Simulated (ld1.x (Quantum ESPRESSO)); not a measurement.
# A PAW potential for actinium, from input to tests

Aim: build the potential from the settings below, then test how well it stands in for the atom: other configurations, scattering, ghost states and the plane-wave cutoff that it needs.

Method: ld1.x (Quantum ESPRESSO) 7.5, PBEsol, scalar-relativistic.

### Step 1. The atom and the settings

The settings as typed:

```
element                 : actinium (Ac, Z = 89)
type                    : PAW
frozen core             : [Xe] 4f14 5d10
valence charge          : 11
reference configuration : 6s2 6p6 6d1 7s2 7p0
partial waves           : 6s (bound): rcut 2.40, rcutus 2.60 bohr; 7s (bound): rcut 2.40, rcutus 2.60 bohr; 6p (bound): rcut 2.65, rcutus 3.05 bohr; 7p (bound, empty): rcut 2.65, rcutus 3.05 bohr; 6d (bound): rcut 3.30, rcutus 4.20 bohr; 6d channel at 3.55 Ry: rcut 3.30, rcutus 4.20 bohr; 5f channel at 0.05 Ry: rcut 2.85, rcutus 3.65 bohr; 5f channel at 2.45 Ry: rcut 2.85, rcutus 3.65 bohr
local potential         : all-electron potential smoothed inside 3.55 bohr (lloc = -1)
core correction         : not asked for
augmentation charge     : PSQ, radius 2.55 bohr
```

The outer shells as boxes (Hund's rule for the drawing; the calculation is spin-unpolarised):

```
[Xe] core
4f [↑↓][↑↓][↑↓][↑↓][↑↓][↑↓][↑↓]
5d [↑↓][↑↓][↑↓][↑↓][↑↓]
6s [↑↓]
6p [↑↓][↑↓][↑↓]
6d [↑ ][  ][  ][  ][  ]
7s [↑↓]
7p [  ][  ][  ]
```

### Step 2. The generation run

The input, Ac.in:

```
 &input
   title='Ac', zed=89., rel=1, dft='PBESOL', iswitch=3,
   config='[Rn] 5f-2 6d1 7s2 7p0',
   nld=4, rlderiv=4.55, eminld=-5.0, emaxld=5.0, deld=0.02
 /
 &inputp
   pseudotype=3, lpaw=.true., tm=.true., lloc=-1, rcloc=3.55,
   nlcc=.false.,
   which_augfun='PSQ', rmatch_augfun=2.55,
   file_pseudopw='Ac.UPF', file_wfcaegen='ae.wfc', file_wfcncgen='nc.wfc', file_beta='beta', file_chi='chi', file_wfcusgen='us.wfc'
 /
8
6S  1  0   2.00   0.00  2.40  2.60  0.0
7S  2  0   2.00   0.00  2.40  2.60  0.0
6P  2  1   6.00   0.00  2.65  3.05  0.0
7P  3  1   0.00   0.00  2.65  3.05  0.0
6D  3  2   1.00   0.00  3.30  4.20  0.0
6D  3  2   0.00   3.55  3.30  4.20  0.0
5F  4  3  -2.00   0.05  2.85  3.65  0.0
5F  4  3  -2.00   2.45  2.85  3.65  0.0
 &test
   configts(1)='6s2 6p6 6d1 7s2 7p0'
 /
```

Run with:

```console
$ ld1.x < Ac.in > Ac.out
```

What the program wrote to Ac.out (without the banner and most projector matrices):

```text
     Program LD1 v.7.5
     --------------------------- All-electron run ----------------------------

     Ac
     scalar relativistic calculation

     atomic number is 89.00
     dft =PBESOL   lsd =0 sic =0 latt =0  beta=0.20 tr2=1.0E-14
     Exchange-correlation= PBESOL
                           (   1   4  10   8   0   0   0)
     mesh =1289 r(mesh) = 100.62127 a.u. xmin = -7.00 dx = 0.01250
     1 Ry =  13.60569312 eV, c = 137.03599908

     n l     nl                  e(Ry)          e(Ha)          e(eV)
     1 0     1S 1( 2.00)     -7870.9369     -3935.4684   -107089.5519
     2 0     2S 1( 2.00)     -1453.0491      -726.5246    -19769.7402
     2 1     2P 1( 6.00)     -1219.7391      -609.8696    -16595.3965
     3 0     3S 1( 2.00)      -362.3297      -181.1649     -4929.7470
     3 1     3P 1( 6.00)      -297.0282      -148.5141     -4041.2748
     4 0     4S 1( 2.00)       -90.0001       -45.0001     -1224.5139
     4 1     4P 1( 6.00)       -68.6513       -34.3257      -934.0486
     3 2     3D 1(10.00)      -237.6072      -118.8036     -3232.8112
     5 0     5S 1( 2.00)       -19.3121        -9.6561      -262.7550
     5 1     5P 1( 6.00)       -12.8668        -6.4334      -175.0611
     4 2     4D 1(10.00)       -46.2327       -23.1164      -629.0286
     6 0     6S 1( 2.00)        -2.9875        -1.4938       -40.6476
     5 2     5D 1(10.00)        -5.8872        -2.9436       -80.1000
     4 3     4F 1(14.00)       -22.1075       -11.0537      -300.7878
     6 1     6P 1( 6.00)        -1.4802        -0.7401       -20.1393
     6 2     6D 1( 1.00)        -0.1668        -0.0834        -2.2697
     7 0     7S 1( 2.00)        -0.2921        -0.1460        -3.9741
     7 1     7P 1( 0.00)        -0.0856        -0.0428        -1.1644

     final scf error:  5.6E-15 reached in  31 iterations

     Etot =  -51394.888394 Ry,  -25697.444197 Ha, -699263.079574 eV

     Ekin =   59714.140018 Ry,   29857.070009 Ha,  812452.264189 eV
     Encl = -129502.244653 Ry,  -64751.122327 Ha,-1761967.799491 eV
     Eh   =   19270.016174 Ry,    9635.008087 Ha,  262181.926533 eV
     Exc  =    -876.799932 Ry,    -438.399966 Ha,  -11929.470804 eV

     normalization and overlap integrals

     s(1S/1S) =  1.000000  <r> =   0.0143  <r2> =    0.0003  r(max) =   0.0086
     s(2S/2S) =  1.000000  <r> =   0.0602  <r2> =    0.0043  r(max) =   0.0510
     s(2P/2P) =  1.000000  <r> =   0.0556  <r2> =    0.0038  r(max) =   0.0428
     s(3S/3S) =  1.000000  <r> =   0.1552  <r2> =    0.0276  r(max) =   0.1439
     s(3P/3P) =  1.000000  <r> =   0.1588  <r2> =    0.0293  r(max) =   0.1457
     s(4S/4S) =  1.000000  <r> =   0.3377  <r2> =    0.1286  r(max) =   0.3203
     s(4P/4P) =  1.000000  <r> =   0.3626  <r2> =    0.1493  r(max) =   0.3409
     s(3D/3D) =  1.000000  <r> =   0.1442  <r2> =    0.0243  r(max) =   0.1193
     s(5S/5S) =  1.000000  <r> =   0.7138  <r2> =    0.5694  r(max) =   0.6696
     s(5P/5P) =  1.000000  <r> =   0.8047  <r2> =    0.7268  r(max) =   0.7493
     s(4D/4D) =  1.000000  <r> =   0.3774  <r2> =    0.1640  r(max) =   0.3452
     s(6S/6S) =  1.000000  <r> =   1.5983  <r2> =    2.8541  r(max) =   1.4533
     s(5D/5D) =  1.000000  <r> =   0.9609  <r2> =    1.0501  r(max) =   0.8597
     s(4F/4F) =  1.000000  <r> =   0.3788  <r2> =    0.1688  r(max) =   0.3009
     s(6P/6P) =  1.000000  <r> =   1.9754  <r2> =    4.3959  r(max) =   1.7531
     s(6D/6D) =  1.000000  <r> =   3.5440  <r2> =   14.9738  r(max) =   2.6482
     s(7S/7S) =  1.000000  <r> =   4.3168  <r2> =   21.0040  r(max) =   3.7579
     s(7P/7P) =  1.000000  <r> =   6.2534  <r2> =   44.7730  r(max) =   5.2011

     ------------------------ End of All-electron run ------------------------

     --------------------- Generating PAW atomic setup --------------------

      Generating local potential from pseudized AE potential:
      Matching radius rcloc =   3.5500

      Local pseudo, rcloc= 3.530 Estimated cut-off energy=     1.96 Ry

      Computing core charge for PAW:

       r > 1.30 : true rho core
       r < 1.30 : rho core = a sin(br)/r    a=  13.30  b=   2.08

      Integrated core pseudo-charge :  10.62
      Wfc-us  6S rcutus= 2.615  Estimated cut-off energy=     8.22 Ry
      Wfc-us  7S rcutus= 2.615  Estimated cut-off energy=    16.53 Ry
      Wfc-us  6P rcutus= 3.038  Estimated cut-off energy=     9.28 Ry
      Wfc-us  7P rcutus= 3.038  Estimated cut-off energy=    17.03 Ry
      Wfc-us  6D rcutus= 4.205  Estimated cut-off energy=     6.55 Ry
      Wfc-us  6D rcutus= 4.205  Estimated cut-off energy=    10.79 Ry
      Wfc-us  5F rcutus= 3.620  Estimated cut-off energy=    13.08 Ry
      Wfc-us  5F rcutus= 3.620  Estimated cut-off energy=    14.97 Ry

     Required augmentation: PSQ   radius:    2.550000

     Q pseudized with Bessel functions
     Expected ecutrho=      84.8614 due to l1=  3   l2=  3

     Estimated PAW energy = -924.646329 Ryd

     The PAW screened D coefficients
     0.33858     0.61322     0.00000     0.00000     0.00000     0.00000
     0.00000     0.00000
     0.61322     0.19377     0.00000     0.00000     0.00000     0.00000
     0.00000     0.00000
     0.00000     0.00000    -0.68807    -0.02839     0.00000     0.00000
     0.00000     0.00000
     0.00000     0.00000    -0.02839    -0.10598     0.00000     0.00000
     0.00000     0.00000
     0.00000     0.00000     0.00000     0.00000    -0.10330     0.05143
     0.00000     0.00000
     0.00000     0.00000     0.00000     0.00000     0.05143     0.42111
     0.00000     0.00000
     0.00000     0.00000     0.00000     0.00000     0.00000     0.00000
    -0.06508     0.16072
     0.00000     0.00000     0.00000     0.00000     0.00000     0.00000
     0.16072     0.17382

     The PAW descreened D coefficients (US)
    -1.22460    -0.65202     0.00000     0.00000     0.00000     0.00000
     0.00000     0.00000
    -0.65202    -0.50400     0.00000     0.00000     0.00000     0.00000
     0.00000     0.00000
     0.00000     0.00000    -0.21853    -0.42388     0.00000     0.00000
     0.00000     0.00000
     0.00000     0.00000    -0.42388    -0.54888     0.00000     0.00000
     0.00000     0.00000
     0.00000     0.00000     0.00000     0.00000     0.21702     0.33070
     0.00000     0.00000
     0.00000     0.00000     0.00000     0.00000     0.33070     0.87045
     0.00000     0.00000
     0.00000     0.00000     0.00000     0.00000     0.00000     0.00000
     0.73110     0.71254
     0.00000     0.00000     0.00000     0.00000     0.00000     0.00000
     0.71254     0.50943

     ------------------- End of pseudopotential generation -------------------

     [... the all-electron block is printed once more ...]


     Computing logarithmic derivative in   4.56142
     Message from routine run_pseudo:
     Warning: convergence not achieved
     Computing logarithmic derivative in   4.56142
     Computing the partial wave expansion
     R is outside the sphere for l=    0 j= 0.00
     R is outside the sphere for l=    0 j= 0.00
     R is outside the sphere for l=    1 j= 0.00
     R is outside the sphere for l=    1 j= 0.00
     R is outside the sphere for l=    2 j= 0.00
     R is outside the sphere for l=    2 j= 0.00
     R is outside the sphere for l=    3 j= 0.00
     R is outside the sphere for l=    3 j= 0.00

     ---------------------- Testing the pseudopotential ----------------------

     Ac
     scalar relativistic calculation

     atomic number is 89.00   valence charge is 11.00
     dft = SLA  PW   PSX  PSC   lsd =0 sic =0 latt =0  beta=0.20 tr2=1.0E-14
     mesh =1289 r(mesh) = 100.62127 xmin = -7.00 dx = 0.01250

     n l     nl             e AE (Ry)        e PS (Ry)    De AE-PS (Ry)
     1 0     6S   1( 2.00)       -2.98754       -2.98751       -0.00004
     2 1     6P   1( 6.00)       -1.48021       -1.48019       -0.00003
     3 2     6D   1( 1.00)       -0.16682       -0.16681       -0.00001
     2 0     7S   1( 2.00)       -0.29209       -0.29209       -0.00001
     3 1     7P   1( 0.00)       -0.08558       -0.08558       -0.00000

     eps = 3.8E-10  iter =201

     Etot =  -51394.888394 Ry,  -25697.444197 Ha, -699263.079574 eV
     Etotps =  -924.646329 Ry,    -462.323164 Ha,  -12580.454199 eV

     Ekin =     122.583979 Ry,      61.291990 Ha,    1667.840001 eV
     Encl =    -216.415427 Ry,    -108.207713 Ha,   -2944.481883 eV
     Ehrt =      45.985157 Ry,      22.992578 Ha,     625.659928 eV
     Ecxc =    -876.800038 Ry,    -438.400019 Ha,  -11929.472244 eV

     ---------------------- End of pseudopotential test ----------------------
```

It took 15 s on 1 thread of Intel Xeon Platinum 8375C at 2.90GHz, shared host. This counts the later configuration tests of the new file too.

All-electron and pseudo partial waves u(r) = r·R(r), from the program's wave files:

```tsv
r (bohr)	7s AE	7s PS	7p AE	7p PS
0.210	0.0777	0.2286	-0.0412	-0.0271
0.420	-0.0650	0.4196	0.0094	-0.1009
0.630	-0.1586	0.5441	0.1200	-0.2012
0.840	0.0290	0.5876	0.0526	-0.3013
1.050	0.2085	0.5519	-0.0685	-0.3755
1.260	0.2727	0.4528	-0.1590	-0.4063
1.470	0.2341	0.3141	-0.1979	-0.3882
1.680	0.1332	0.1600	-0.1914	-0.3279
1.890	0.0062	0.0100	-0.1532	-0.2403
2.100	-0.1225	-0.1248	-0.0958	-0.1425
2.310	-0.2392	-0.2405	-0.0293	-0.0484
2.520	-0.3374	-0.3374	0.0396	0.0346
2.730	-0.4152	-0.4152	0.1063	0.1059
2.940	-0.4737	-0.4737	0.1685	0.1685
3.150	-0.5149	-0.5149	0.2247	0.2247
3.360	-0.5410	-0.5410	0.2744	0.2744
3.570	-0.5546	-0.5546	0.3174	0.3174
3.780	-0.5578	-0.5578	0.3537	0.3537
3.990	-0.5526	-0.5526	0.3838	0.3838
4.200	-0.5407	-0.5407	0.4078	0.4078
4.410	-0.5237	-0.5237	0.4262	0.4262
4.620	-0.5027	-0.5027	0.4395	0.4395
4.830	-0.4788	-0.4788	0.4482	0.4482
5.040	-0.4531	-0.4531	0.4527	0.4527
5.250	-0.4261	-0.4261	0.4535	0.4535
5.460	-0.3987	-0.3987	0.4511	0.4511
```

(Continued in part 2 of 2.)
